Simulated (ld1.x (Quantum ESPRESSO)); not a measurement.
# Lithium: generating and testing a TM potential

Do these settings give a usable potential? It is generated, then checked for transferability, scattering, ghosts and hardness.

Program: ld1.x (Quantum ESPRESSO) 7.5. Reference atom: LDA (PW92), scalar-relativistic, spherical and spin-unpolarised. All values are calculated.

## (1) The atom and the settings

Typed settings, in words:

| Quantity | Value |
| --- | --- |
| element | lithium (Li, Z = 3) |
| type | norm-conserving Troullier–Martins (Kleinman–Bylander form) |
| frozen core | none |
| valence charge | 3 |
| reference configuration | 1s2 2s1 2p0 |
| partial waves | 1s (bound): rc 0.70 bohr; 2p (bound, empty): rc 4.20 bohr; 3d channel at -0.1 Ry: rc 3.35 bohr |
| occupied shells without a wave | 2s |
| local potential | the d channel |
| core correction | not asked for |

The nodes and maxima of the atom's own shells, from an earlier all-electron run, set the scale for the radii.

All-electron outer shells of the reference configuration (LDA (PW92), scalar-relativistic, ld1.x):

```
shell  level (eV)  outermost node (bohr)  outermost maximum (bohr)
   1s      -51.11                      –                      0.36
   2s       -2.87                   0.84                      3.12
   2p       -1.13                      –                      3.91
```

## (2) Generation

Contents of Li.in:

```
 &input
   title='Li', zed=3., rel=1, dft='PW', iswitch=3,
   config='[He] 2s1 2p0 3d-2',
   nld=3, rlderiv=4.55, eminld=-6.0, emaxld=5.0, deld=0.02
 /
 &inputp
   pseudotype=2, tm=.true., lloc=2,
   nlcc=.false.,
   file_pseudopw='Li.UPF', file_wfcaegen='ae.wfc', file_wfcncgen='nc.wfc', file_beta='beta', file_chi='chi'
 /
3
1S  1  0   2.00   0.00  0.70  0.70  0.0
2P  2  1   0.00   0.00  4.20  4.20  0.0
3D  3  2  -2.00  -0.10  3.35  3.35  0.0
 &test
   configts(1)='1s2 2s1 2p0'
 /
```

On the command line:

```bash
ld1.x < Li.in > Li.out
```

Output in Li.out (without the banner and most projector matrices):

```text
     Program LD1 v.7.5
     --------------------------- All-electron run ----------------------------

     Li
     scalar relativistic calculation

     atomic number is  3.00
     dft =PW   lsd =0 sic =0 latt =0  beta=0.20 tr2=1.0E-14
     Exchange-correlation= PW
                           (   1   4   0   0   0   0   0)
     mesh =1017 r(mesh) =  99.62247 a.u. xmin = -7.00 dx = 0.01250
     1 Ry =  13.60569312 eV, c = 137.03599908

     n l     nl                  e(Ry)          e(Ha)          e(eV)
     1 0     1S 1( 2.00)        -3.7567        -1.8784       -51.1131
     2 0     2S 1( 1.00)        -0.2112        -0.1056        -2.8737
     2 1     2P 1( 0.00)        -0.0828        -0.0414        -1.1264

     final scf error:  4.5E-15 reached in  14 iterations

     Etot =     -14.670761 Ry,      -7.335380 Ha,    -199.605871 eV

     Ekin =      14.478460 Ry,       7.239230 Ha,     196.989483 eV
     Encl =     -33.827576 Ry,     -16.913788 Ha,    -460.247624 eV
     Eh   =       7.982305 Ry,       3.991153 Ha,     108.604799 eV
     Exc  =      -3.303950 Ry,      -1.651975 Ha,     -44.952529 eV

     normalization and overlap integrals

     s(1S/1S) =  1.000000  <r> =   0.5887  <r2> =    0.4763  r(max) =   0.3638
     s(2S/2S) =  1.000000  <r> =   3.9332  <r2> =   18.4634  r(max) =   3.1233
     s(2P/2P) =  1.000000  <r> =   5.0143  <r2> =   31.0248  r(max) =   3.9114

     ------------------------ End of All-electron run ------------------------

     --------------------- Generating NC pseudopotential ---------------------

      Generating local pot.: lloc=2, matching radius rcloc =   3.3500

      Wfc   1S  rcut= 0.706  Using Troullier-Martins method

      Wfc   2P  rcut= 4.164  Using Troullier-Martins method

       Warning: n=1, l=0 expected 0 nodes, found 1
       Setting wfc to zero for this iteration
       (This warning will only be printed once per wavefunction)

     ------------------- End of pseudopotential generation -------------------

     [... the all-electron block is printed once more ...]


     Computing logarithmic derivative in   4.57294
     Computing logarithmic derivative in   4.57294
     Computing the partial wave expansion
     R is outside the sphere for l=    0 j= 0.00
     R is outside the sphere for l=    1 j= 0.00
       no projector for channel:   2

     ---------------------- Testing the pseudopotential ----------------------

     Li
     scalar relativistic calculation

     atomic number is  3.00   valence charge is  3.00
     dft =PW   lsd =0 sic =0 latt =0  beta=0.20 tr2=1.0E-14
     mesh =1017 r(mesh) =  99.62247 xmin = -7.00 dx = 0.01250

     n l     nl             e AE (Ry)        e PS (Ry)    De AE-PS (Ry)
     1 0     1S   1( 2.00)       -3.75674       -3.75678        0.00004
     2 0     2S   1( 1.00)       -0.21122       -0.20094       -0.01028  !
     2 1     2P   1( 0.00)       -0.08279       -0.08279        0.00000

     eps = 2.0E-15  iter = 10

     Etot =     -14.670761 Ry,      -7.335380 Ha,    -199.605871 eV
     Etotps =   -14.511560 Ry,      -7.255780 Ha,    -197.439838 eV

     Ekin =      13.032896 Ry,       6.516448 Ha,     177.321589 eV
     Encl =     -14.578938 Ry,      -7.289469 Ha,    -198.356551 eV
     Ehrt =       7.810404 Ry,       3.905202 Ha,     106.265963 eV
     Ecxc =      -3.233258 Ry,      -1.616629 Ha,     -43.990717 eV
     Epseu=     -17.542665 Ry,      -8.771333 Ha,    -238.680122 eV

     ---------------------- End of pseudopotential test ----------------------
```

It took 0.73 s on 1 thread of Neoverse-V1, shared host. This counts the later configuration tests of the new file too.

Partial waves on a coarse radial grid (AE all-electron, PS pseudo):

| r (bohr) | 2p AE | 2p PS | 1s AE | 1s PS |
| --- | --- | --- | --- | --- |
| 0.210 | 0.0157 | 0.0065 | 1.0385 | 1.0156 |
| 0.420 | 0.0490 | 0.0253 | 1.1598 | 1.1944 |
| 0.630 | 0.0886 | 0.0551 | 0.9999 | 1.0001 |
| 0.840 | 0.1295 | 0.0935 | 0.7824 | 0.7824 |
| 1.050 | 0.1694 | 0.1376 | 0.5828 | 0.5828 |
| 1.260 | 0.2071 | 0.1841 | 0.4217 | 0.4217 |
| 1.470 | 0.2422 | 0.2299 | 0.2996 | 0.2996 |
| 1.680 | 0.2745 | 0.2723 | 0.2103 | 0.2103 |
| 1.890 | 0.3040 | 0.3094 | 0.1465 | 0.1465 |
| 2.100 | 0.3305 | 0.3404 | 0.1014 | 0.1014 |
| 2.310 | 0.3538 | 0.3652 | 0.0699 | 0.0699 |
| 2.520 | 0.3739 | 0.3843 | 0.0480 | 0.0480 |
| 2.730 | 0.3907 | 0.3988 | 0.0329 | 0.0329 |
| 2.940 | 0.4044 | 0.4097 | 0.0224 | 0.0224 |
| 3.150 | 0.4150 | 0.4178 | 0.0153 | 0.0153 |
| 3.360 | 0.4226 | 0.4238 | 0.0104 | 0.0104 |
| 3.570 | 0.4275 | 0.4279 | 0.0071 | 0.0071 |
| 3.780 | 0.4300 | 0.4300 | 0.0048 | 0.0048 |
| 3.990 | 0.4301 | 0.4301 | 0.0032 | 0.0032 |
| 4.200 | 0.4281 | 0.4281 | 0.0022 | 0.0022 |
| 4.410 | 0.4243 | 0.4243 | 0.0015 | 0.0015 |
| 4.620 | 0.4188 | 0.4188 | 0.0010 | 0.0010 |
| 4.830 | 0.4119 | 0.4119 | 0.0007 | 0.0007 |
| 5.040 | 0.4038 | 0.4038 | 0.0005 | 0.0005 |
| 5.250 | 0.3946 | 0.3946 | 0.0003 | 0.0003 |
| 5.460 | 0.3845 | 0.3845 | 0.0002 | 0.0002 |

## (3) Testing the new file in other configurations

Contents of Li.test.in:

```
 &input
   title='Li', zed=3., rel=1, dft='PW', iswitch=2,
   config='[He] 2s1 2p0 3d-2'
 /
 &test
   file_pseudo='Li.UPF', nconf=7,
   configts(1)='1s2 2s1 2p0',
   configts(2)='1s2 2s0 2p0',
   configts(3)='1s2 2s0.5 2p0',
   configts(4)='1s2 2s0 2p1',
   configts(5)='1s1 2s1 2p0',
   configts(6)='1s2 2s1 2p0', lsdts(6)=1,
   configts(7)='1s2 2s0.5 2p0', lsdts(7)=1
 /
```

On the command line:

```bash
ld1.x < Li.test.in > Li.test.out
```

Li.test.out, the pseudopotential blocks, each with the warnings that came before it:

```text
     Warning: n=1, l=0 expected 0 nodes, found 1
     ---------------------- Testing the pseudopotential ----------------------

     Li
     scalar relativistic calculation

     atomic number is  3.00   valence charge is  3.00
     dft =PW   lsd =0 sic =0 latt =0  beta=0.20 tr2=1.0E-14
     mesh =1017 r(mesh) =  99.62247 xmin = -7.00 dx = 0.01250

     n l     nl             e AE (Ry)        e PS (Ry)    De AE-PS (Ry)
     1 0     1S   1( 2.00)       -3.75674       -3.75678        0.00004
     2 0     2S   1( 1.00)       -0.21122       -0.20094       -0.01028  !
     2 1     2P   1( 0.00)       -0.08279       -0.08279        0.00000

     eps = 1.2E-15  iter = 10

     Etot =     -14.670761 Ry,      -7.335380 Ha,    -199.605871 eV
     Etotps =   -14.511560 Ry,      -7.255780 Ha,    -197.439838 eV

     Ekin =      13.032896 Ry,       6.516448 Ha,     177.321589 eV
     Encl =     -14.578938 Ry,      -7.289469 Ha,    -198.356551 eV
     Ehrt =       7.810404 Ry,       3.905202 Ha,     106.265963 eV
     Ecxc =      -3.233258 Ry,      -1.616629 Ha,     -43.990717 eV
     Epseu=     -17.542665 Ry,      -8.771333 Ha,    -238.680122 eV

     ---------------------- End of pseudopotential test ----------------------

     ---------------------- Testing the pseudopotential ----------------------

     Li
     [...]
     n l     nl             e AE (Ry)        e PS (Ry)    De AE-PS (Ry)
     1 0     1S   1( 2.00)       -4.38025       -4.35033       -0.02992  !
     2 0     2S   1( 0.00)       -0.47987       -0.45054       -0.02934  !
     2 1     2P   1( 0.00)       -0.33584       -0.32137       -0.01447  !

     eps = 9.6E-16  iter =  5

     Etot =     -14.285865 Ry,      -7.142933 Ha,    -194.369102 eV
     Etotps =   -14.144149 Ry,      -7.072075 Ha,    -192.440951 eV
     dEtot_ae =       0.384895 Ry
     dEtot_ps =       0.367411 Ry,   Delta E=       0.017484 Ry

     [...]
     ---------------------- End of pseudopotential test ----------------------

     ---------------------- Testing the pseudopotential ----------------------

     Li
     [...]
     n l     nl             e AE (Ry)        e PS (Ry)    De AE-PS (Ry)
     1 0     1S   1( 2.00)       -4.04200       -4.03006       -0.01194  !
     2 0     2S   1( 0.50)       -0.39090       -0.37390       -0.01700  !
     2 1     2P   1( 0.00)       -0.24708       -0.24347       -0.00361

     eps = 1.7E-15  iter =  8

     Etot =     -14.520610 Ry,      -7.260305 Ha,    -197.562960 eV
     Etotps =   -14.368140 Ry,      -7.184070 Ha,    -195.488499 eV
     dEtot_ae =       0.150151 Ry
     dEtot_ps =       0.143421 Ry,   Delta E=       0.006731 Ry

     [...]
     ---------------------- End of pseudopotential test ----------------------

     ---------------------- Testing the pseudopotential ----------------------

     Li
     [...]
     n l     nl             e AE (Ry)        e PS (Ry)    De AE-PS (Ry)
     1 0     1S   1( 2.00)       -3.86284       -3.84504       -0.01780  !
     2 0     2S   1( 0.00)       -0.24563       -0.23013       -0.01549  !
     2 1     2P   1( 1.00)       -0.11624       -0.11166       -0.00458

     eps = 1.9E-15  iter =  7

     Etot =     -14.541936 Ry,      -7.270968 Ha,    -197.853116 eV
     Etotps =   -14.393347 Ry,      -7.196674 Ha,    -195.831464 eV
     dEtot_ae =       0.128825 Ry
     dEtot_ps =       0.118213 Ry,   Delta E=       0.010612 Ry

     [...]
     ---------------------- End of pseudopotential test ----------------------

     ---------------------- Testing the pseudopotential ----------------------

     Li
     [...]
     n l     nl             e AE (Ry)        e PS (Ry)    De AE-PS (Ry)
     1 0     1S   1( 1.00)       -6.22221       -6.25297        0.03076  !
     2 0     2S   1( 1.00)       -0.90387       -0.85179       -0.05208  !
     2 1     2P   1( 0.00)       -0.74610       -0.70648       -0.03963  !

     eps = 6.7E-15  iter =  9

     Etot =      -9.717759 Ry,      -4.858880 Ha,    -132.216848 eV
     Etotps =    -9.537042 Ry,      -4.768521 Ha,    -129.758063 eV
     dEtot_ae =       4.953002 Ry
     dEtot_ps =       4.974519 Ry,   Delta E=      -0.021517 Ry

     [...]
     ---------------------- End of pseudopotential test ----------------------

     ---------------------- Testing the pseudopotential ----------------------

     Li
     [...]
     n l     nl             e AE (Ry)        e PS (Ry)    De AE-PS (Ry)
     1 0     1S   1( 1.00)       -3.74950       -3.74787       -0.00162
     2 0     2S   1( 1.00)       -0.23261       -0.22164       -0.01097  !
     2 1     2P   1( 0.00)       -0.09837       -0.09867        0.00030
     1 0     1S   2( 1.00)       -3.73404       -3.73708        0.00304
     2 0     2S   2( 0.00)       -0.14794       -0.13902       -0.00892  !
     2 1     2P   2( 0.00)       -0.03623       -0.03560       -0.00063

     eps = 5.4E-15  iter = 18

     Etot =     -14.688111 Ry,      -7.344056 Ha,    -199.841933 eV
     Etotps =   -14.528369 Ry,      -7.264184 Ha,    -197.668525 eV
     dEtot_ae =      -0.017350 Ry
     dEtot_ps =      -0.016808 Ry,   Delta E=      -0.000542 Ry

     [...]
     ---------------------- End of pseudopotential test ----------------------

     ---------------------- Testing the pseudopotential ----------------------

     Li
     [...]
     n l     nl             e AE (Ry)        e PS (Ry)    De AE-PS (Ry)
     1 0     1S   1( 1.00)       -4.04182       -4.02863       -0.01319  !
     2 0     2S   1( 0.50)       -0.41045       -0.39283       -0.01761  !
     2 1     2P   1( 0.00)       -0.26344       -0.25997       -0.00347
     1 0     1S   2( 1.00)       -4.03206       -4.02187       -0.01019  !
     2 0     2S   2( 0.00)       -0.34553       -0.32929       -0.01624  !
     2 1     2P   2( 0.00)       -0.20800       -0.20409       -0.00391

     eps = 6.3E-15  iter = 10

     Etot =     -14.527409 Ry,      -7.263704 Ha,    -197.655468 eV
     Etotps =   -14.374732 Ry,      -7.187366 Ha,    -195.578199 eV
     dEtot_ae =       0.143352 Ry
     dEtot_ps =       0.136828 Ry,   Delta E=       0.006524 Ry

     [...]
     ---------------------- End of pseudopotential test ----------------------
```

Excitation and ionisation energies from 1s2 2s1 2p0, with the error of the potential. Spin-polarised rows fill open shells by Hund's rule and count from the unpolarised reference.

```tsv
valence configuration	charge	ΔE all-electron (eV)	error AE − PS (meV)
1s2 2s0 2p0	+1	5.237	+238
1s2 2s0.5 2p0	+0.5	2.043	+92
1s2 2s0 2p1	0	1.753	+144
1s1 2s1 2p0	+1	67.389	-293
1s2 2s1 2p0 (spin-polarised)	0	-0.236	-7.4
1s2 2s0.5 2p0 (spin-polarised)	+0.5	1.950	+89
```

## (4) Logarithmic derivatives

Taken from the files of the generation run. The phase is arctan(r·u′/u) with u = r·R, unwrapped, with energies in Ry. A pole is an energy at which the radial function vanishes at the test radius. The pseudo phase is shifted by a multiple of π to meet the all-electron one at the reference energy. Levels narrower than the energy grid can be missing from the poles. The last column is the largest difference on the grid between −1 and +1 Ry.

```tsv
channel	radius (bohr)	reference (Ry)	poles AE	poles PS	window around the reference with phases within 0.05 rad (Ry)	largest difference near zero (rad)
s	4.57	-3.76	0.07, 1.96, 4.96	0.10, 2.12	below -0.4	0.244
p	4.57	-0.08	0.23, 1.80, 4.39	0.24, 2.01, 4.96	below 0.7	0.120
d	4.57	-0.10	1.06, 3.23	1.06, 3.29	below 1.9	0.001
```

Phases (rad) along the scan:

| E (Ry) | s AE | s PS | d AE | d PS |
| --- | --- | --- | --- | --- |
| -6.00 | 1.480 | 1.480 | 1.482 | 1.482 |
| -5.48 | 1.475 | 1.475 | 1.478 | 1.478 |
| -4.96 | 1.470 | 1.470 | 1.473 | 1.473 |
| -4.44 | 1.464 | 1.464 | 1.468 | 1.468 |
| -3.92 | 1.456 | 1.456 | 1.461 | 1.461 |
| -3.40 | 1.447 | 1.447 | 1.454 | 1.454 |
| -2.88 | 1.436 | 1.436 | 1.444 | 1.444 |
| -2.36 | 1.420 | 1.420 | 1.431 | 1.431 |
| -1.84 | 1.396 | 1.396 | 1.413 | 1.413 |
| -1.32 | 1.356 | 1.356 | 1.387 | 1.387 |
| -0.80 | 1.258 | 1.259 | 1.341 | 1.341 |
| -0.28 | -0.012 | 0.119 | 1.233 | 1.233 |
| 0.24 | -1.697 | -1.665 | 0.562 | 0.562 |
| 0.76 | -2.393 | -2.148 | -1.404 | -1.403 |
| 1.28 | -4.479 | -4.388 | -1.654 | -1.652 |
| 1.80 | -4.681 | -4.650 | -2.025 | -2.002 |
| 2.32 | -4.778 | -4.745 | -4.401 | -4.372 |
| 2.84 | -4.923 | -4.841 | -4.646 | -4.637 |
| 3.36 | -6.556 | -5.170 | -4.731 | -4.722 |
| 3.88 | -7.684 | -7.492 | -4.814 | -4.796 |
| 4.40 | -7.797 | -7.747 | -5.061 | -4.956 |
| 4.92 | -7.850 | -7.818 | -7.472 | -7.095 |

## (5) Cutoff and ghost test in a Bessel basis

A separate test, outside the generator: the pseudo-atom's Hamiltonian at the reference potential is diagonalised in spherical Bessel functions j_l(qr) that vanish at 20 bohr, with q² up to the cutoff.

All-electron valence levels (Ry): 1s -3.7567, 2s -0.2112, 2p -0.0828. The lowest levels of each channel (Ry) by cutoff; the last column sums, over occupied levels, occupation times the distance from the level at 400 Ry. A positive value at high cutoff is not a bound level.

| cutoff (Ry) | s #1 | s #2 | p #1 | d #1 | f #1 | Σ f·Δε (mRy) |
| --- | --- | --- | --- | --- | --- | --- |
| 8 | -1.3339 | -0.1181 | -0.0827 | 0.0442 | 0.0993 | 4928.6 |
| 18 | -2.1078 | -0.1588 | -0.0828 | 0.0442 | 0.0993 | 3340.1 |
| 35 | -2.8857 | -0.1829 | -0.0828 | 0.0442 | 0.0993 | 1760.2 |
| 55 | -3.3866 | -0.1941 | -0.0828 | 0.0442 | 0.0993 | 747.1 |
| 90 | -3.6765 | -0.1996 | -0.0828 | 0.0442 | 0.0993 | 161.9 |
| 140 | -3.7508 | -0.2008 | -0.0828 | 0.0442 | 0.0993 | 12.0 |
| 160 | -3.7541 | -0.2009 | -0.0828 | 0.0442 | 0.0993 | 5.2 |
| 230 | -3.7551 | -0.2009 | -0.0828 | 0.0442 | 0.0993 | 3.3 |
| 400 | -3.7567 | -0.2009 | -0.0828 | 0.0442 | 0.0993 | 0.0 |

The sum stays within 10 mRy from 160 Ry and within 1 mRy only somewhere over 300 Ry. The sum leaves out empty levels, which can need more. Ghost test: no level below the all-electron spectrum of its channel (s, p, d, f tested).

## (6) Summary of results

```
                                                quantity                      value
               cutoffs for 10 and 1 mRy, occupied levels     160 Ry and over 300 Ry
                                            bound ghosts                 none found
                       largest miss of a reference level               140 meV (2s)
         largest test error (AE − PS), unpolarised tests  -293 meV, for 1s1 2s1 2p0
largest phase difference near zero energy, channels read                  0.244 rad
```

In words: Already in the reference configuration the 2s level is off by 140 meV; it has no partial wave or projector of its own. By total energies transferability is poor: the largest error is 293 meV on 67.4 eV, for 1s1 2s1 2p0. That test lies far up in energy; among those under 40 eV, nearer to bonding, the largest error is 238 meV. It counts as very hard, with 160 Ry needed at the looser tolerance. The tighter tolerance needs over 300 Ry, and converged work needs a cutoff nearer that. The slowest occupied level is 1s: taken alone it needs 300 Ry to come within 1 mRy, against 100 Ry for 2s. The Bessel-basis test finds no level below the valence levels. Of the channels read, s scatters worst near zero energy, by up to 0.24 rad.
